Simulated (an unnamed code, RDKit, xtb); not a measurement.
# C4H9O2P: ranking a sample of isomers

A sample of isomers of C4H9O2P is drawn. Aim: find which of them has the lowest free energy at 298.15 K, then its properties. The sample is small against all isomers, and the most stable one of this formula need not be in it.

The funnel: GFN2-xTB relaxations, single points with a density functional, relaxations at B3LYP/def2-SVP, harmonic vibrations (at GFN2-xTB), and a last energy at a higher level. All values are calculated.

## 1. Possible bonding patterns

Isomers were taken from a list of plausible structures; this is a sample, not all of them. That gives 9 candidates.

```tsv
label	SMILES	spin
c002	CO/C=P\COC	singlet
c015	O=[PH]1CCOCC1	singlet
c092	CC[P@H]C(=O)OC	singlet
c281	C[P@](=O)(O)C1CC1	singlet
c309	C=CC[P@](C)(=O)O	singlet
c586	CC(=O)[P@](C)CO	singlet
c818	C=C[P@](C)(=O)CO	singlet
c858	C=C(C)[P@](C)(=O)O	singlet
c991	CC(=O)C[P@H](C)=O	singlet
```

Candidates are built by distance geometry, with a force field where one applies, in up to four conformers (letters a to d).

## 2. Search with GFN2-xTB

All 33 starts are relaxed the same way. One of them, c015b (taken from a list of plausible isomers, embedded by distance geometry and MMFF94), in full:

File start.xyz:

```xyz
16
c015b
C      0.288979    -0.011184     1.099098
C      1.335512    -1.136315     0.877016
C      0.178784    -2.242631    -0.900822
C     -1.012032    -1.320976    -0.944892
O     -2.361038     0.461208     0.704782
O      1.365225    -1.544990    -0.465323
P     -1.352958    -0.690156     0.730156
H     -1.635639    -1.828438     1.537108
H      0.493952     0.802666     0.426502
H      0.330300     0.297049     2.166195
H      2.339487    -0.746927     1.134867
H      1.131478    -1.988457     1.559944
H      0.349899    -2.644428    -1.865495
H     -0.007442    -3.098387    -0.224031
H     -1.910875    -1.847175    -1.277699
H     -0.765183    -0.446279    -1.617374
```

The run is started by

```sh
$ xtb start.xyz --gfn 2 --opt
```

Output, shortened:

```text
* xtb version 6.7.1
[...]
          :  # basis functions                  43          :
[...]
          :  # electrons                        42          :
[...]
          :  Hamiltonian                  GFN2-xTB          :
[...]
          :  net charge                          0          :
          :  unpaired electrons                  0          :
[...]
   *** convergence criteria satisfied after 12 iterations ***
[...]
   *** GEOMETRY OPTIMIZATION CONVERGED AFTER 8 ITERATIONS ***
[...]
   *** convergence criteria satisfied after 3 iterations ***
[...]
         ::                     SUMMARY                     ::
         :::::::::::::::::::::::::::::::::::::::::::::::::::::
         :: total energy             -23.855133857338 Eh    ::
         :: gradient norm              0.000430164902 Eh/a0 ::
         :: HOMO-LUMO gap              7.913369580425 eV    ::
         ::.................................................::
         :: SCC energy               -24.087756004602 Eh    ::
         :: -> isotropic ES            0.048039209328 Eh    ::
         :: -> anisotropic ES          0.005184817899 Eh    ::
         :: -> anisotropic XC          0.005150731366 Eh    ::
         :: -> dispersion             -0.011845970836 Eh    ::
         :: repulsion energy           0.232622147264 Eh    ::
         :: add. restraining           0.000000000000 Eh    ::
         :: total charge              -0.000000000000 e     ::
         :::::::::::::::::::::::::::::::::::::::::::::::::::::
[...]
        21        2.0000           -0.4206802             -11.4473 (HOMO)
        22                         -0.1298692              -3.5339 (LUMO)
[...]
     #   Z          covCN         q      C6AA      α(0)
     1   6          3.749    -0.070    21.908     6.676
     2   6          3.798     0.082    19.229     6.244
     3   6          3.798     0.082    19.228     6.244
     4   6          3.749    -0.070    21.909     6.676
     5   8          0.808    -0.341    20.566     6.079
     6   8          1.701    -0.304    19.060     5.894
     7  15          3.841     0.108   155.511    22.401
     8   1          0.977     0.042     2.419     2.430
     9   1          0.927     0.082     1.962     2.190
    10   1          0.926     0.068     2.111     2.272
    11   1          0.924     0.057     2.229     2.335
    12   1          0.923     0.030     2.591     2.517
    13   1          0.924     0.057     2.230     2.335
    14   1          0.923     0.030     2.592     2.518
[...]
     #   Z sym  total        # sym  WBO       # sym  WBO       # sym  WBO
 ---------------------------------------------------------------------------
     1   6      3.998 --     2      0.989     7      0.981    10      0.944
                             9      0.937
     2   6      3.958 --     6      0.993     1      0.989    11      0.968
                            12      0.963
     3   6      3.958 --     6      0.993     4      0.989    13      0.968
                            14      0.963
     4   6      3.998 --     3      0.989     7      0.981    15      0.944
                            16      0.937
     5   8      2.298 --     7      2.119
     6   8      2.094 --     3      0.993     2      0.993
     7  15      5.157 --     5      2.119     4      0.981     1      0.981
                             8      0.881
     8   1      0.998 --     7      0.881
[...]
molecular dipole:
                 x           y           z       tot (Debye)
 q only:        0.808      -0.815      -0.011
   full:        0.926      -1.074       0.074       3.610
molecular quadrupole (traceless):
[...]
          | TOTAL ENERGY              -23.855133857338 Eh   |
          | GRADIENT NORM               0.000430164902 Eh/α |
          | HOMO-LUMO GAP               7.913369580425 eV   |
           -------------------------------------------------
[...]
```

## 3. Distinct minima at GFN2-xTB

33 of the 33 relaxations converged; 4 ended on a minimum already found. 29 distinct structures remain, the lowest 22 here:

```tsv
label	start	SMILES after	spin	energy (kcal/mol)
c281a	drawn	C[P@](=O)(O)C1CC1	singlet	0.0
c281d	drawn	C[P@](=O)(O)C1CC1	singlet	1.7
c858c	drawn	C=C(C)[P@](C)(=O)O	singlet	4.1
c858b	drawn	C=C(C)[P@](C)(=O)O	singlet	4.8
c309b	drawn	C=CC[P@](C)(=O)O	singlet	6.6
c309c	drawn	C=CC[P@](C)(=O)O	singlet	6.7
c309a	drawn	C=CC[P@](C)(=O)O	singlet	6.9
c309d	drawn	C=CC[P@](C)(=O)O	singlet	7.3
c015b	drawn	O=[PH]1CCOCC1	singlet	8.1
c015a	drawn	O=[PH]1CCOCC1	singlet	8.2
c991c	drawn	CC(=O)C[P@H](C)=O	singlet	13.1
c991b	drawn	CC(=O)C[P@H](C)=O	singlet	13.7
c991a	drawn	CC(=O)C[P@H](C)=O	singlet	15.7
c818a	drawn	C=C[P@](C)(=O)CO	singlet	37.4
c818b	drawn	C=C[P@](C)(=O)CO	singlet	37.7
c818c	drawn	C=C[P@](C)(=O)CO	singlet	38.7
c818d	drawn	C=C[P@](C)(=O)CO	singlet	39.0
c092c	drawn	CC[P@H]C(=O)OC	singlet	41.4
c092b	drawn	CC[P@H]C(=O)OC	singlet	41.7
c092d	drawn	CC[P@H]C(=O)OC	singlet	42.3
c092a	drawn	CC[P@H]C(=O)OC	singlet	42.9
c586a	drawn	CC(=O)[P@](C)CO	singlet	58.5
```

## 4. Screening with a density functional

A choice of the minima (the low ones first, few conformers of a pattern, up to a cap) and the lowest that fell apart get a single point at r2SCAN-D4/def2-SVP on the tight-binding geometry, and one at HF/STO-3G for comparison. The lowest singlets are also tried as triplets at the same geometry (label ending in t). Within 30 kcal/mol but not screened, among others: c309a, c309d, c991a. The first, c281a:

File input.yaml:

```yaml
crystal:
  periodic: [false, false, false]
  atoms:
    - symbol: C
      position_ang: [2.738186, 0.755304, 1.263434]
    - symbol: C
      position_ang: [0.293112, -0.090311, -0.079144]
    - symbol: C
      position_ang: [0.149596, -1.569666, 0.114153]
    - symbol: C
      position_ang: [-0.303303, -0.941788, -1.158631]
    - symbol: O
      position_ang: [2.764671, -0.323734, -1.323206]
    - symbol: O
      position_ang: [1.797281, 2.004053, -0.926536]
    - symbol: P
      position_ang: [1.987667, 0.491743, -0.382422]
    - symbol: H
      position_ang: [2.715785, -0.179048, 1.817199]
    - symbol: H
      position_ang: [2.197233, 1.522736, 1.806650]
    - symbol: H
      position_ang: [3.771156, 1.061550, 1.118268]
    - symbol: H
      position_ang: [2.099513, 2.027098, -1.836191]
    - symbol: H
      position_ang: [-0.346398, 0.579227, 0.477924]
    - symbol: H
      position_ang: [-0.590573, -1.926756, 0.814911]
    - symbol: H
      position_ang: [1.054552, -2.158833, 0.081090]
    - symbol: H
      position_ang: [0.301072, -1.112188, -2.037774]
    - symbol: H
      position_ang: [-1.361865, -0.855939, -1.353783]
basis:
  gaussian: {orbitals: def2-SVP}
hamiltonian: {xc: {name: r2SCAN}, dispersion: d4}
scf: {lower_state_search: off}
```

The run is started by

```sh
$ dft run input.yaml --threads 4 --pin off --max-ram 7830MiB --events-out events.jsonl --progress --plain --runs-dir runs
```

Output, shortened:

```text
Warning: RAYON_NUM_THREADS=4 ignored (pool sized by the plan → 4); use --threads N
Functional definition: r2SCAN
  name "r2SCAN"
[...]
1647 factors; their error is unknown
[...]
mean field -17663.89862355 eV, -649.1363013948 hartree, gradient 3.5e-6 eV, S^2 0.000000; 0 other end points of the search recorded, 0 dependent functions left out
reference -17663.89863441 eV, -649.1363017941 hartree; 32, 32 occupied and 115, 115 virtual orbitals, 1647 factors
Total energy: -17664.00342634 eV, -649.1401528266 hartree
Checks for a lower state left out: stability, starts, cluster_reference, orbital_swaps, neighbouring_geometries, increment
```

It took 2.1 s on 4 threads of Arm Neoverse V1, shared host; peak memory 0.2 GiB.

Relative energies in kcal/mol, each column from its lowest structure that stays in one piece:

```tsv
label	SMILES	spin	GFN2-xTB	HF/STO-3G	r2SCAN-D4/def2-SVP
c858c	C=C(C)[P@](C)(=O)O	singlet	4.1	31.0	0.0
c858b	C=C(C)[P@](C)(=O)O	singlet	4.8	31.8	0.7
c309c	C=CC[P@](C)(=O)O	singlet	6.7	32.8	1.7
c309b	C=CC[P@](C)(=O)O	singlet	6.6	33.1	1.8
c281a	C[P@](=O)(O)C1CC1	singlet	0.0	26.5	1.9
c281d	C[P@](=O)(O)C1CC1	singlet	1.7	28.9	5.6
c991c	CC(=O)C[P@H](C)=O	singlet	13.1	23.9	9.1
c991b	CC(=O)C[P@H](C)=O	singlet	13.7	24.5	10.7
c015b	O=[PH]1CCOCC1	singlet	8.1	0.0	18.7
c015a	O=[PH]1CCOCC1	singlet	8.2	1.4	19.2
c858ct	C=C(C)[P@](C)(=O)O	triplet	–	–	94.7
c309ct	C=CC[P@](C)(=O)O	triplet	–	–	96.7
```

Measured from c858c, GFN2-xTB misplaces c015a by 15 kcal/mol against r2SCAN-D4/def2-SVP, so minima dropped on its energies alone could hide the lowest isomer.

## 5. Refinement at B3LYP/def2-SVP

5 candidates are relaxed at B3LYP/def2-SVP (chosen among the lowest in one piece, one conformer a pattern). The first, c858c:

File input.yaml:

```yaml
crystal:
  periodic: [false, false, false]
  atoms:
    - {symbol: C, position_ang: [-2.262050, -0.817571, 1.386322]}
    - {symbol: C, position_ang: [-1.083233, -0.243989, 1.213758]}
    - {symbol: C, position_ang: [-0.820778, 1.223614, 1.207553]}
    - {symbol: C, position_ang: [1.224659, -0.782016, -0.522261]}
    - {symbol: O, position_ang: [0.085585, -2.777434, 1.077140]}
    - {symbol: O, position_ang: [1.380098, -0.867375, 2.161425]}
    - {symbol: P, position_ang: [0.359163, -1.338522, 0.990823]}
    - {symbol: H, position_ang: [-2.346536, -1.891176, 1.369151]}
    - {symbol: H, position_ang: [-3.165933, -0.250693, 1.545291]}
    - {symbol: H, position_ang: [0.064657, 1.442135, 1.801870]}
    - {symbol: H, position_ang: [-0.636359, 1.568256, 0.190454]}
    - {symbol: H, position_ang: [-1.669783, 1.771685, 1.609768]}
    - {symbol: H, position_ang: [0.540682, -0.846334, -1.363882]}
    - {symbol: H, position_ang: [2.059893, -1.458224, -0.688237]}
    - {symbol: H, position_ang: [1.589303, 0.233206, -0.409903]}
    - {symbol: H, position_ang: [1.462999, -1.602640, 2.770380]}
basis:
  gaussian:
    orbitals: def2-SVP
hamiltonian:
  xc: {name: B3LYP}
scf:
  lower_state_search: off
relax:
  f_tol: 0.006
```

The run is started by

```sh
$ dft run input.yaml --threads 4 --pin off --max-ram 7830MiB --events-out events.jsonl --progress --plain --runs-dir runs
```

Output, shortened:

```text
Warning: RAYON_NUM_THREADS=4 ignored (pool sized by the plan → 4); use --threads N
[...]
Functional definition: B3LYP
  name "B3LYP"
[...]
1616 factors; integrals over basis functions are off by at most 3.2e-4 eV
[...]
mean field -17669.73361795 eV, -649.3507334840 hartree, gradient 2.2e-6 eV, S^2 0.000000; 0 other end points of the search recorded, 0 dependent functions left out
[...]
reference -17669.73388255 eV, -649.3507432078 hartree; 32, 32 occupied and 115, 115 virtual orbitals, 1616 factors
relax step   1: F+E_penalty+E_count = -17669.73361795 eV  Δ(F+E_penalty+E_count) = +0.000e0 eV  max|allowed force component| = 1.828e0 eV/Å  Δτ_max = 0.0000 Å  (17 SCF iters, accepted)
[...]
relax step   5: F+E_penalty+E_count = -17669.85085460 eV  Δ(F+E_penalty+E_count) = -1.316e-2 eV  max|allowed force component| = 1.463e-1 eV/Å  Δτ_max = 0.0831 Å  (20 SCF iters, accepted)
[...]
Atom 7 at    -2.338106    -1.923809     1.320096 Å, force     0.000086    -0.001386     0.002474 eV/Å
Atom 8 at    -3.151308    -0.248812     1.559743 Å, force    -0.000006     0.000079     0.000264 eV/Å
Atom 9 at    -0.049351     1.478877     2.040472 Å, force    -0.000123    -0.000389    -0.000034 eV/Å
Atom 10 at    -0.445512     1.640349     0.323057 Å, force    -0.000680     0.000570     0.000268 eV/Å
Atom 11 at    -1.740247     1.779026     1.537919 Å, force     0.000376    -0.000257    -0.000632 eV/Å
Atom 12 at     0.530332    -0.983530    -1.425985 Å, force    -0.001758    -0.000652    -0.000133 eV/Å
Atom 13 at     2.094146    -1.482886    -0.708865 Å, force    -0.000381     0.000537     0.001124 eV/Å
Atom 14 at     1.530738     0.209332    -0.523118 Å, force     0.000578     0.000858     0.000404 eV/Å
Atom 15 at     1.384619    -1.386298     2.873298 Å, force    -0.000529    -0.001507     0.001329 eV/Å
Dipole moment:    -0.018171     0.607344     0.004782 e Å
Checks for a lower state left out: stability, starts, cluster_reference, orbital_swaps, neighbouring_geometries, increment
```

Wall time 41 s (4 threads of Arm Neoverse V1, shared host); peak memory 0.39 GiB.

Energy change by step (eV): 0.0000, -0.0902, -0.1041, -0.0820, -0.1172, -0.1200, -0.1219, -0.1226, -0.1228, -0.1231, -0.1237, -0.1238, -0.1237, -0.1241, -0.1241, -0.1241, -0.1242.

After the run. Bond lengths: C1–C2 1.340 Å, C2–C3 1.507 Å, C2–P7 1.828 Å, C4–P7 1.815 Å, O5–P7 1.494 Å, O6–P7 1.648 Å, C1–H8 1.094 Å, C1–H9 1.096 Å, C3–H10 1.102 Å, C3–H11 1.104 Å, C3–H12 1.101 Å, C4–H13 1.100 Å, C4–H14 1.100 Å, C4–H15 1.099 Å, O6–H16 0.969 Å. Some angles: C1–C2–C3 124.6°, C1–C2–P7 116.2°, C3–C2–P7 119.1°, C2–P7–C4 107.8°, C2–P7–O5 113.6°, C2–P7–O6 103.8°, C4–P7–O5 115.9°, C4–P7–O6 99.8°, O5–P7–O6 114.5°, C2–C1–H8 120.5°.

## 6. The relaxed candidates

```tsv
label	spin	r2SCAN-D4/def2-SVP (kcal/mol)	B3LYP/def2-SVP, relaxed (kcal/mol)	time
c858c	singlet	0.0	0.0	41 s
c309c	singlet	1.7	1.4	35 s
c281a	singlet	1.9	5.1	32 s
c991c	singlet	9.1	8.7	29 s
c015b	singlet	18.7	20.4	12 s
```

c858c: Bond lengths: C1–C2 1.340 Å, C2–C3 1.507 Å, C2–P7 1.828 Å, C4–P7 1.815 Å, O5–P7 1.494 Å, O6–P7 1.648 Å, C1–H8 1.094 Å, C1–H9 1.096 Å, C3–H10 1.102 Å, C3–H11 1.104 Å, C3–H12 1.101 Å, C4–H13 1.100 Å, C4–H14 1.100 Å, C4–H15 1.099 Å, O6–H16 0.969 Å. Some angles: C1–C2–C3 124.6°, C1–C2–P7 116.2°, C3–C2–P7 119.1°, C2–P7–C4 107.8°, C2–P7–O5 113.6°, C2–P7–O6 103.8°, C4–P7–O5 115.9°, C4–P7–O6 99.8°, O5–P7–O6 114.5°, C2–C1–H8 120.5°.

c309c: Bond lengths: C1–C2 1.337 Å, C2–C3 1.500 Å, C3–P7 1.840 Å, C4–P7 1.816 Å, O5–P7 1.494 Å, O6–P7 1.648 Å, C1–H8 1.095 Å, C1–H9 1.093 Å, C2–H10 1.096 Å, C3–H11 1.103 Å, C3–H12 1.105 Å, C4–H13 1.100 Å, C4–H14 1.099 Å, C4–H15 1.100 Å, O6–H16 0.969 Å. Some angles: C1–C2–C3 125.2°, C2–C3–P7 115.4°, C3–P7–C4 107.3°, C3–P7–O5 113.9°, C3–P7–O6 102.7°, C4–P7–O5 115.8°, C4–P7–O6 102.4°, O5–P7–O6 113.3°, C1–C2–H10 119.4°, C3–C2–H10 115.4°.

c281a: Bond lengths: C2–C3 1.517 Å, C2–C4 1.516 Å, C3–C4 1.497 Å, C1–P7 1.813 Å, C2–P7 1.808 Å, O5–P7 1.497 Å, O6–P7 1.644 Å, C1–H8 1.100 Å, C1–H9 1.100 Å, C1–H10 1.100 Å, O6–H11 0.969 Å, C2–H12 1.095 Å, C3–H13 1.094 Å, C3–H14 1.094 Å, C4–H15 1.094 Å, C4–H16 1.093 Å. Some angles: C2–C3–C4 60.4°, C3–C2–C4 59.2°, C3–C2–P7 118.2°, C4–C2–P7 117.6°, C2–C4–C3 60.4°, C1–P7–C2 107.5°, C1–P7–O5 116.4°, C1–P7–O6 99.9°, C2–P7–O5 112.2°, C2–P7–O6 105.1°.

c991c: Bond lengths: C1–C2 1.509 Å, C2–C3 1.527 Å, C2–O5 1.212 Å, C3–P7 1.852 Å, C4–P7 1.822 Å, O6–P7 1.501 Å, C1–H8 1.098 Å, C1–H9 1.103 Å, C1–H10 1.104 Å, C3–H11 1.101 Å, C3–H12 1.101 Å, P7–H13 1.430 Å, C4–H14 1.100 Å, C4–H15 1.100 Å, C4–H16 1.101 Å. Some angles: C1–C2–C3 116.1°, C1–C2–O5 123.4°, C3–C2–O5 120.4°, C2–C3–P7 110.0°, C3–P7–C4 105.4°, C3–P7–O6 113.4°, C4–P7–O6 115.8°, C2–C1–H8 110.2°, C2–C1–H9 110.6°, C2–C1–H10 108.1°.

## 7. Vibrations and thermal terms

The lowest few in one piece go on as finalists (c015b drops out). In this search the thermal terms come from GFN2-xTB at its own nearest minimum. The first, c858c:

File start.xyz:

```xyz
16
c858c
C     -2.245069    -0.835366     1.371223
C     -1.051644    -0.246098     1.212879
C     -0.814435     1.240680     1.283564
C      1.210785    -0.841334    -0.573713
O      0.017863    -2.812325     1.036501
O      1.477894    -0.861710     2.063412
P      0.371662    -1.363175     0.949171
H     -2.338106    -1.923809     1.320096
H     -3.151308    -0.248812     1.559743
H     -0.049351     1.478877     2.040472
H     -0.445512     1.640349     0.323057
H     -1.740247     1.779026     1.537919
H      0.530332    -0.983530    -1.425985
H      2.094146    -1.482886    -0.708865
H      1.530738     0.209332    -0.523118
H      1.384619    -1.386298     2.873298
```

The run is started by

```sh
$ xtb start.xyz --gfn 2 --ohess tight
```

Output, shortened:

```text
* xtb version 6.7.1
[...]
          :  # basis functions                  43          :
[...]
          :  # electrons                        42          :
[...]
          :  Hamiltonian                  GFN2-xTB          :
[...]
          :  net charge                          0          :
          :  unpaired electrons                  0          :
[...]
   *** convergence criteria satisfied after 12 iterations ***
[...]
   *** GEOMETRY OPTIMIZATION CONVERGED AFTER 19 ITERATIONS ***
[...]
   *** convergence criteria satisfied after 3 iterations ***
[...]
         ::                     SUMMARY                     ::
         :::::::::::::::::::::::::::::::::::::::::::::::::::::
         :: total energy             -23.861464050896 Eh    ::
         :: gradient norm              0.000099674083 Eh/a0 ::
         :: HOMO-LUMO gap              4.763339706722 eV    ::
         ::.................................................::
         :: SCC energy               -24.147269136364 Eh    ::
         :: -> isotropic ES            0.061087822965 Eh    ::
         :: -> anisotropic ES          0.002241870251 Eh    ::
         :: -> anisotropic XC          0.010178871944 Eh    ::
         :: -> dispersion             -0.011726961606 Eh    ::
         :: repulsion energy           0.285805085468 Eh    ::
         :: add. restraining           0.000000000000 Eh    ::
         :: total charge              -0.000000000000 e     ::
         :::::::::::::::::::::::::::::::::::::::::::::::::::::
[...]
        21        2.0000           -0.4065784             -11.0636 (HOMO)
        22                         -0.2315290              -6.3002 (LUMO)
[...]
molecular dipole:
                 x           y           z       tot (Debye)
 q only:        0.099       1.112      -0.079
   full:        0.123       1.301      -0.110       3.334
molecular quadrupole (traceless):
[...]
          | TOTAL ENERGY              -23.861464050896 Eh   |
          | TOTAL ENTHALPY            -23.726819751800 Eh   |
          | TOTAL FREE ENERGY         -23.771681061032 Eh   |
          | GRADIENT NORM               0.000099724053 Eh/α |
[...]
```

## 8. Zero-point energy and free-energy terms

As xtb prints them, at 298.15 K, with its own treatment of low modes:

```tsv
label	SMILES	spin	lowest mode (cm⁻¹)	zero-point (kcal/mol)	G − E (kcal/mol)
c858c	C=C(C)[P@](C)(=O)O	singlet	52	77.7	56.3
c309c	C=CC[P@](C)(=O)O	singlet	51	77.5	55.9
c281a	C[P@](=O)(O)C1CC1	singlet	43	78.8	57.8
c991c	CC(=O)C[P@H](C)=O	singlet	59	77.4	56.1
```

## 9. The final energy

Each finalist gets a single point at CCSD(T)/def2-SVP + MP2/def2-TZVPP - MP2/def2-SVP.

c858c, CCSD(T)/def2-SVP:

File input.yaml:

```yaml
crystal:
  periodic: [false, false, false]
  atoms:
    - {symbol: C, position_ang: [-2.245069, -0.835366, 1.371223]}
    - {symbol: C, position_ang: [-1.051644, -0.246098, 1.212879]}
    - {symbol: C, position_ang: [-0.814435, 1.240680, 1.283564]}
    - {symbol: C, position_ang: [1.210785, -0.841334, -0.573713]}
    - {symbol: O, position_ang: [0.017863, -2.812325, 1.036501]}
    - {symbol: O, position_ang: [1.477894, -0.861710, 2.063412]}
    - {symbol: P, position_ang: [0.371662, -1.363175, 0.949171]}
    - {symbol: H, position_ang: [-2.338106, -1.923809, 1.320096]}
    - {symbol: H, position_ang: [-3.151308, -0.248812, 1.559743]}
    - {symbol: H, position_ang: [-0.049351, 1.478877, 2.040472]}
    - {symbol: H, position_ang: [-0.445512, 1.640349, 0.323057]}
    - {symbol: H, position_ang: [-1.740247, 1.779026, 1.537919]}
    - {symbol: H, position_ang: [0.530332, -0.983530, -1.425985]}
    - {symbol: H, position_ang: [2.094146, -1.482886, -0.708865]}
    - {symbol: H, position_ang: [1.530738, 0.209332, -0.523118]}
    - {symbol: H, position_ang: [1.384619, -1.386298, 2.873298]}
basis:
  gaussian: {orbitals: def2-SVP}
magnetization: {spin_polarized: false, initial_magnetization: 0}
correlation: {method: ccsd_t, frozen_orbitals: {H: 0, O: 1, P: 5, C: 1}}
```

The run is started by

```sh
$ dft run input.yaml --threads 4 --pin off --max-ram 7830MiB --events-out events.jsonl --progress --plain --runs-dir runs
```

Output, shortened:

```text
Warning: RAYON_NUM_THREADS=4 ignored (pool sized by the plan → 4); use --threads N
Functional definition: HF
  name "HF"
[...]
1467 factors; integrals over basis functions are off by at most 1.7e-3 eV
[...]
mean field -17602.18381565 eV, -646.8683240364 hartree, gradient 2.3e-6 eV, S^2 0.000000; 0 other end points of the search recorded, 0 dependent functions left out
11 core orbitals not correlated: weight in the atoms' cores, before any rotation towards them, 1.000 or more for the frozen orbitals, at most 0.000 for the correlated occupied ones
reference -17602.18381565 eV, -646.8683240364 hartree; 21, 21 occupied and 115, 115 virtual orbitals, 1467 factors
second order -28.45820269 eV of doubles, -0.00000000 eV of singles
cycle   1  -29.12540691 eV  change   -6.7e-1 eV  update   1.3e-1
[...]
cycle  10  -30.08563826 eV  change    3.4e-6 eV  update   1.7e-5
perturbative correction -0.95545307 eV, -0.0351122526 hartree
Total energy: -17633.22490697 eV, -648.0090631021 hartree
```

It took 35 s on 4 threads of Arm Neoverse V1, shared host; peak memory 1.3 GiB.

[end of part 1 of 2]
